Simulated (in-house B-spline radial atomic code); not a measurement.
**Pa²⁷⁺: excited configurations**

Aim: the energies of several excited configurations of Pa²⁷⁺ above a reference configuration, each from its own self-consistent run.

Method: Dirac-Hartree-Fock, average of configuration, Fermi nucleus, basis-set limit. Code: in-house B-spline radial atomic code version 1.

**1. Starting point**

| Quantity | Value |
| --- | --- |
| element | protactinium (Z = 91) |
| charge | +27 |
| electrons | 64 |
| configuration | [Kr] 4d10 4f14 5s2 5p2 |
| Hamiltonian | Dirac-Coulomb |
| nucleus | Fermi, rms radius 5.700 fm |

Outer shells as boxes (Hund's rule):

[Kr] 4d10 4f14 5s2 5p2
```
[Kr] core
4d [↑↓][↑↓][↑↓][↑↓][↑↓]
4f [↑↓][↑↓][↑↓][↑↓][↑↓][↑↓][↑↓]
5s [↑↓]
5p [↑ ][↑ ][  ]
```

The boxes draw the filling by Hund's rule, which heavy ions in jj coupling don't follow; these runs average over all states of the configuration.

The run's settings:

```ini
Z = 91
electrons = 64.0
configuration = [Kr] 4d10 4f14 5s2 5p2
hamiltonian = dirac
method = hf
spin_polarised = False
nucleus = fermi
rms_radius = 5.699522479557397
mass_number = 231
atomic_mass = 231.0358825
speed_of_light = 137.035999084
```

This reference run was done before. Its total energy is -26970.119943 hartree, and its levels are (the highest eight at most):

| orbital | occupation | energy (eV) | <r> (bohr) |
| --- | --- | --- | --- |
| 4p3/2 | 4 | -1713.03 | 0.3559 |
| 4d3/2 | 4 | -1452.10 | 0.3517 |
| 4d5/2 | 6 | -1409.85 | 0.3619 |
| 4f5/2 | 6 | -1068.45 | 0.3473 |
| 4f7/2 | 8 | -1057.51 | 0.3521 |
| 5s1/2 | 2 | -933.39 | 0.6367 |
| 5p1/2 | 0.666667 | -868.93 | 0.6517 |
| 5p3/2 | 1.33333 | -803.58 | 0.7038 |

**2. [Kr] 4d10 4f13 5s2 5p2 5d1**

Settings: those of step 1 with these lines changed.

```diff
@@ -2,3 +2,3 @@
 electrons = 64.0
-configuration = [Kr] 4d10 4f14 5s2 5p2
+configuration = [Kr] 4d10 4f13 5s2 5p2 5d1
 hamiltonian = dirac
```

The program writes no log. Results of the run, from its result record (rounded, main fields):

```text
status: converged
iterations: 9
energy [hartree]: {"total": -26956.907613, "kinetic": 32819.3359036, "nuclear": -67626.1123788, "coulomb": 8275.52114616, "exact_exchange": -425.652283983}
breit [hartree]: {"gaunt": 40.11967, "retardation": -4.221098, "frequency_dependence": -0.9467372}
qed [hartree]: {"self_energy": 32.31564, "uehling": -7.929674, "wichmann_kroll": 0.4167693}
recoil [hartree]: 0.03688413
total_with_corrections [hartree]: -26897.1161539
orbitals [hartree, bohr; first row names the columns]:
  - ["name", "occ", "eps", "<r>"]
  - ["1s1/2", 2.0, -4195.6653, 0.013878]
  - ["2s1/2", 2.0, -809.57016, 0.057463]
  - ["2p1/2", 2.0, -780.39034, 0.046661]
  - ["2p3/2", 4.0, -646.9388, 0.056706]
  - ["3s1/2", 2.0, -226.66009, 0.14927]
  - ["3p1/2", 2.0, -213.44688, 0.14047]
  - ["3p3/2", 4.0, -182.38456, 0.1584]
  - ["3d3/2", 4.0, -161.56676, 0.13687]
  - ["3d5/2", 6.0, -155.27039, 0.14219]
  - ["4s1/2", 2.0, -78.035504, 0.3228]
  - ["4p1/2", 2.0, -72.018948, 0.32152]
  - ["4p3/2", 4.0, -63.687652, 0.35456]
  - ["4d3/2", 4.0, -54.08911, 0.35002]
  - ["4d5/2", 6.0, -52.519653, 0.36002]
  - ["4f5/2", 5.5714, -40.060203, 0.34422]
  - ["4f7/2", 7.4286, -39.65179, 0.34895]
  - ["5s1/2", 2.0, -34.6635, 0.63281]
  - ["5p1/2", 0.66667, -32.295166, 0.64729]
  - ["5p3/2", 1.3333, -29.850133, 0.69878]
  - ["5d3/2", 0.4, -25.916547, 0.73417]
  - ["5d5/2", 0.6, -25.47334, 0.74828]
sum_r [bohr^k]: {"-1": 743.2758, "1": 17.22513, "2": 7.32787}
energy_minus_base [hartree]: 13.2123295
energy_minus_base_with_corrections [hartree]: 13.2234653
```

Wall time 1.7 s (1 thread, shared host).

energy_minus_base is the energy less that of the reference run.

Radial density 4πr²n(r) and radial functions P(r) = rR(r):

| r (bohr) | 4πr²n | 4f7/2 | 5p3/2 | 5d5/2 |
| --- | --- | --- | --- | --- |
| 0.00133 | 31.24 | 0.0000 | 0.0056 | 0.0000 |
| 0.00198 | 50.44 | 0.0000 | 0.0114 | 0.0001 |
| 0.00295 | 76.84 | 0.0000 | 0.0232 | 0.0004 |
| 0.00439 | 107.3 | 0.0000 | 0.0458 | 0.0012 |
| 0.00655 | 132.7 | 0.0001 | 0.0879 | 0.0036 |
| 0.00977 | 139.7 | 0.0003 | 0.1601 | 0.0104 |
| 0.0146 | 127.4 | 0.0013 | 0.2690 | 0.0293 |
| 0.0217 | 126.0 | 0.0052 | 0.3929 | 0.0759 |
| 0.0324 | 159.6 | 0.0205 | 0.4529 | 0.1790 |
| 0.0483 | 171.9 | 0.0723 | 0.2908 | 0.3590 |
| 0.0720 | 140.8 | 0.2232 | -0.1798 | 0.5585 |
| 0.107 | 164.2 | 0.5700 | -0.6133 | 0.5360 |
| 0.160 | 136.1 | 1.1561 | -0.2546 | -0.0110 |
| 0.238 | 104.4 | 1.6967 | 0.7289 | -0.7507 |
| 0.356 | 103.4 | 1.6662 | 0.5433 | -0.5285 |
| 0.530 | 36.15 | 0.9773 | -1.0097 | 0.8083 |
| 0.790 | 9.870 | 0.2799 | -1.3590 | 1.3725 |
| 1.18 | 0.7069 | 0.0270 | -0.4072 | 0.5542 |
| 1.76 | 0.003279 | 0.0005 | -0.0238 | 0.0495 |
| 2.62 | 3.115e-07 | 0.0000 | -0.0001 | 0.0006 |

On the record's full grid the radial density has clear maxima near r = 0.0098, 0.040, 0.13, 0.29 bohr.

**3. Configuration [Kr] 4d10 4f13 5s2 5p2 8p1**

Settings: those of step 2 with these lines changed.

```diff
@@ -2,3 +2,3 @@
 electrons = 64.0
-configuration = [Kr] 4d10 4f13 5s2 5p2 5d1
+configuration = [Kr] 4d10 4f13 5s2 5p2 8p1
 hamiltonian = dirac
```

Results of the run:

```text
status: converged
iterations: 9
energy [hartree]: {"total": -26940.088981, "kinetic": 32803.0705018, "nuclear": -67536.4566731, "coulomb": 8218.33873478, "exact_exchange": -425.041544398}
breit [hartree]: {"gaunt": 40.10965, "retardation": -4.219173, "frequency_dependence": -0.9471083}
qed [hartree]: {"self_energy": 32.31811, "uehling": -7.930199, "wichmann_kroll": 0.4167975}
recoil [hartree]: 0.0368752
total_with_corrections [hartree]: -26880.3040308
orbitals [hartree, bohr; first row names the columns]:
  - ["name", "occ", "eps", "<r>"]
  - ["1s1/2", 2.0, -4196.6642, 0.013878]
  - ["2s1/2", 2.0, -810.56983, 0.057462]
  - ["2p1/2", 2.0, -781.3926, 0.04666]
  - ["2p3/2", 4.0, -647.93773, 0.056705]
  - ["3s1/2", 2.0, -227.60744, 0.14925]
  - ["3p1/2", 2.0, -214.3988, 0.14045]
  - ["3p3/2", 4.0, -183.32765, 0.15838]
  - ["3d3/2", 4.0, -162.5184, 0.13685]
  - ["3d5/2", 6.0, -156.21931, 0.14217]
  - ["4s1/2", 2.0, -78.913068, 0.32263]
  - ["4p1/2", 2.0, -72.895389, 0.32134]
  - ["4p3/2", 4.0, -64.553094, 0.35427]
  - ["4d3/2", 4.0, -54.948985, 0.34965]
  - ["4d5/2", 6.0, -53.375887, 0.35961]
  - ["4f5/2", 5.5714, -40.928382, 0.34349]
  - ["4f7/2", 7.4286, -40.518343, 0.34819]
  - ["5s1/2", 2.0, -35.360813, 0.63001]
  - ["5p1/2", 0.66667, -32.968648, 0.64386]
  - ["5p3/2", 1.3333, -30.488972, 0.69469]
  - ["8p1/2", 0.33333, -9.0521766, 2.2989]
  - ["8p3/2", 0.66667, -8.7021611, 2.3925]
sum_r [bohr^k]: {"-1": 742.2906, "1": 18.81458, "2": 12.88428}
energy_minus_base [hartree]: 30.0309616
energy_minus_base_with_corrections [hartree]: 30.0355884
```

It took 2 s on 1 thread, shared host.

**4. Configuration [Kr] 4d10 4f14 5s2 5p1 5g1**

Settings: those of step 3 with these lines changed.

```diff
@@ -2,3 +2,3 @@
 electrons = 64.0
-configuration = [Kr] 4d10 4f13 5s2 5p2 8p1
+configuration = [Kr] 4d10 4f14 5s2 5p1 5g1
 hamiltonian = dirac
```

Results of the run:

```text
status: converged
iterations: 9
energy [hartree]: {"total": -26956.3078142, "kinetic": 32813.2655985, "nuclear": -67652.1554461, "coulomb": 8311.16371719, "exact_exchange": -428.581683842}
breit [hartree]: {"gaunt": 40.06631, "retardation": -4.212098, "frequency_dependence": -0.9444837}
qed [hartree]: {"self_energy": 32.30736, "uehling": -7.928851, "wichmann_kroll": 0.416718}
recoil [hartree]: 0.03685214
total_with_corrections [hartree]: -26896.5660037
orbitals [hartree, bohr; first row names the columns]:
  - ["name", "occ", "eps", "<r>"]
  - ["1s1/2", 2.0, -4195.3394, 0.013878]
  - ["2s1/2", 2.0, -809.0843, 0.057457]
  - ["2p1/2", 2.0, -779.93619, 0.046656]
  - ["2p3/2", 4.0, -646.45026, 0.056699]
  - ["3s1/2", 2.0, -225.98718, 0.14926]
  - ["3p1/2", 2.0, -212.78421, 0.14046]
  - ["3p3/2", 4.0, -181.71207, 0.15841]
  - ["3d3/2", 4.0, -160.92437, 0.13686]
  - ["3d5/2", 6.0, -154.62156, 0.1422]
  - ["4s1/2", 2.0, -77.484654, 0.3235]
  - ["4p1/2", 2.0, -71.471505, 0.32234]
  - ["4p3/2", 4.0, -63.193477, 0.3556]
  - ["4d3/2", 4.0, -53.619684, 0.35131]
  - ["4d5/2", 6.0, -52.063878, 0.36144]
  - ["4f5/2", 6.0, -39.530009, 0.34666]
  - ["4f7/2", 8.0, -39.127028, 0.35151]
  - ["5s1/2", 2.0, -34.341742, 0.63525]
  - ["5p1/2", 0.33333, -32.058108, 0.65016]
  - ["5p3/2", 0.66667, -29.649757, 0.70209]
  - ["5g7/2", 0.44444, -16.508698, 0.87776]
  - ["5g9/2", 0.55556, -16.504797, 0.87845]
sum_r [bohr^k]: {"-1": 743.562, "1": 17.08991, "2": 7.244764}
energy_minus_base [hartree]: 13.8121283
energy_minus_base_with_corrections [hartree]: 13.7736155
```

Wall time 2.5 s (1 thread, shared host).

**5. Configuration [Kr] 4d9 4f14 5s2 5p2 9p1**

Settings: those of step 4 with these lines changed.

```diff
@@ -2,3 +2,3 @@
 electrons = 64.0
-configuration = [Kr] 4d10 4f14 5s2 5p1 5g1
+configuration = [Kr] 4d9 4f14 5s2 5p2 9p1
 hamiltonian = dirac
```

Results of the run:

```text
status: converged
iterations: 9
energy [hartree]: {"total": -26924.5143343, "kinetic": 32785.586504, "nuclear": -67494.9175119, "coulomb": 8208.89712243, "exact_exchange": -424.080448787}
breit [hartree]: {"gaunt": 40.05721, "retardation": -4.210851, "frequency_dependence": -0.9467877}
qed [hartree]: {"self_energy": 32.3175, "uehling": -7.930554, "wichmann_kroll": 0.4168155}
recoil [hartree]: 0.03686962
total_with_corrections [hartree]: -26864.7741248
orbitals [hartree, bohr; first row names the columns]:
  - ["name", "occ", "eps", "<r>"]
  - ["1s1/2", 2.0, -4197.126, 0.013878]
  - ["2s1/2", 2.0, -810.92881, 0.057455]
  - ["2p1/2", 2.0, -781.78096, 0.046654]
  - ["2p3/2", 4.0, -648.29359, 0.056695]
  - ["3s1/2", 2.0, -227.71402, 0.14922]
  - ["3p1/2", 2.0, -214.52415, 0.14041]
  - ["3p3/2", 4.0, -183.43197, 0.15833]
  - ["3d3/2", 4.0, -162.65381, 0.13695]
  - ["3d5/2", 6.0, -156.34532, 0.14229]
  - ["4s1/2", 2.0, -78.952447, 0.32269]
  - ["4p1/2", 2.0, -72.914275, 0.32141]
  - ["4p3/2", 4.0, -64.581613, 0.3544]
  - ["4d3/2", 3.6, -55.082441, 0.34956]
  - ["4d5/2", 5.4, -53.512956, 0.35949]
  - ["4f5/2", 6.0, -40.962745, 0.3438]
  - ["4f7/2", 8.0, -40.553997, 0.3485]
  - ["5s1/2", 2.0, -35.464812, 0.63003]
  - ["5p1/2", 0.66667, -33.072645, 0.64391]
  - ["5p3/2", 1.3333, -30.591921, 0.6947]
  - ["9p1/2", 0.33333, -6.8107788, 3.0603]
  - ["9p3/2", 0.66667, -6.5817143, 3.1679]
sum_r [bohr^k]: {"-1": 741.8341, "1": 19.58074, "2": 17.5971}
energy_minus_base [hartree]: 45.6056083
energy_minus_base_with_corrections [hartree]: 45.5654943
```

Run time: 3.1 s. Hardware: 1 thread, shared host.

**6. Configuration [Kr] 4d10 4f14 5s2 5p1 8s1**

Settings: those of step 5 with these lines changed.

```diff
@@ -2,3 +2,3 @@
 electrons = 64.0
-configuration = [Kr] 4d9 4f14 5s2 5p2 9p1
+configuration = [Kr] 4d10 4f14 5s2 5p1 8s1
 hamiltonian = dirac
```

Results of the run:

```text
status: converged
iterations: 9
energy [hartree]: {"total": -26949.2200941, "kinetic": 32807.6076553, "nuclear": -67598.3840585, "coulomb": 8269.96864504, "exact_exchange": -428.412335998}
breit [hartree]: {"gaunt": 40.07226, "retardation": -4.21264, "frequency_dependence": -0.9444073}
qed [hartree]: {"self_energy": 32.31315, "uehling": -7.930262, "wichmann_kroll": 0.4167881}
recoil [hartree]: 0.03685754
total_with_corrections [hartree]: -26889.468344
orbitals [hartree, bohr; first row names the columns]:
  - ["name", "occ", "eps", "<r>"]
  - ["1s1/2", 2.0, -4195.9531, 0.013878]
  - ["2s1/2", 2.0, -809.71567, 0.057458]
  - ["2p1/2", 2.0, -780.56236, 0.046657]
  - ["2p3/2", 4.0, -647.07951, 0.056699]
  - ["3s1/2", 2.0, -226.63931, 0.14926]
  - ["3p1/2", 2.0, -213.43214, 0.14046]
  - ["3p3/2", 4.0, -182.36356, 0.15842]
  - ["3d3/2", 4.0, -161.57121, 0.13687]
  - ["3d5/2", 6.0, -155.26952, 0.14221]
  - ["4s1/2", 2.0, -78.159815, 0.32347]
  - ["4p1/2", 2.0, -72.142573, 0.32233]
  - ["4p3/2", 4.0, -63.863773, 0.35554]
  - ["4d3/2", 4.0, -54.286502, 0.35121]
  - ["4d5/2", 6.0, -52.730191, 0.36132]
  - ["4f5/2", 6.0, -40.191535, 0.34638]
  - ["4f7/2", 8.0, -39.788372, 0.35122]
  - ["5s1/2", 2.0, -34.947346, 0.63336]
  - ["5p1/2", 0.33333, -32.652486, 0.64799]
  - ["5p3/2", 0.66667, -30.220594, 0.69925]
  - ["8s1/2", 1.0, -9.415268, 2.2419]
sum_r [bohr^k]: {"-1": 742.9711, "1": 18.44188, "2": 11.96013}
energy_minus_base [hartree]: 20.8998484
energy_minus_base_with_corrections [hartree]: 20.8712751
```

Run time: 1.6 s. Hardware: 1 thread, shared host.

**7. The excitation energies**

| net move | configuration | energy above the reference (eV) | with Breit, QED, recoil (eV) | largest <r> (bohr) |
| --- | --- | --- | --- | --- |
| 4f → 5d | [Kr] 4d10 4f13 5s2 5p2 5d1 | 359.53 | 359.83 | 0.748 |
| 5p → 5g | [Kr] 4d10 4f14 5s2 5p1 5g1 | 375.85 | 374.80 | 0.878 |
| 5p → 8s | [Kr] 4d10 4f14 5s2 5p1 8s1 | 568.71 | 567.94 | 2.24 |
| 4f → 8p | [Kr] 4d10 4f13 5s2 5p2 8p1 | 817.18 | 817.31 | 2.39 |
| 4d → 9p | [Kr] 4d9 4f14 5s2 5p2 9p1 | 1240.99 | 1239.90 | 3.17 |

Quantum defects of the promoted electron, δ = n − ζ/√(−2ε) with ζ = 28 and ε its orbital energy in hartree:

| promotion | δ |
| --- | --- |
| 5p → 8s | 1.548 |
| 4f → 8p | 1.333 |
| 4d → 9p | 1.327 |

**Reading.** The lowest of them is 4f → 5d at 359.53 eV and the highest 4d → 9p at 1240.99 eV. Koopmans' estimate of the ionisation threshold is 803.58 eV; 1 configuration exceeds it by over 2 % and could autoionise. Two partly filled shells share a symmetry and can mix in the average, which may lower the energy, for: 4f → 8p; 4d → 9p. These are averages over configurations, without correlation, not spectroscopic levels.
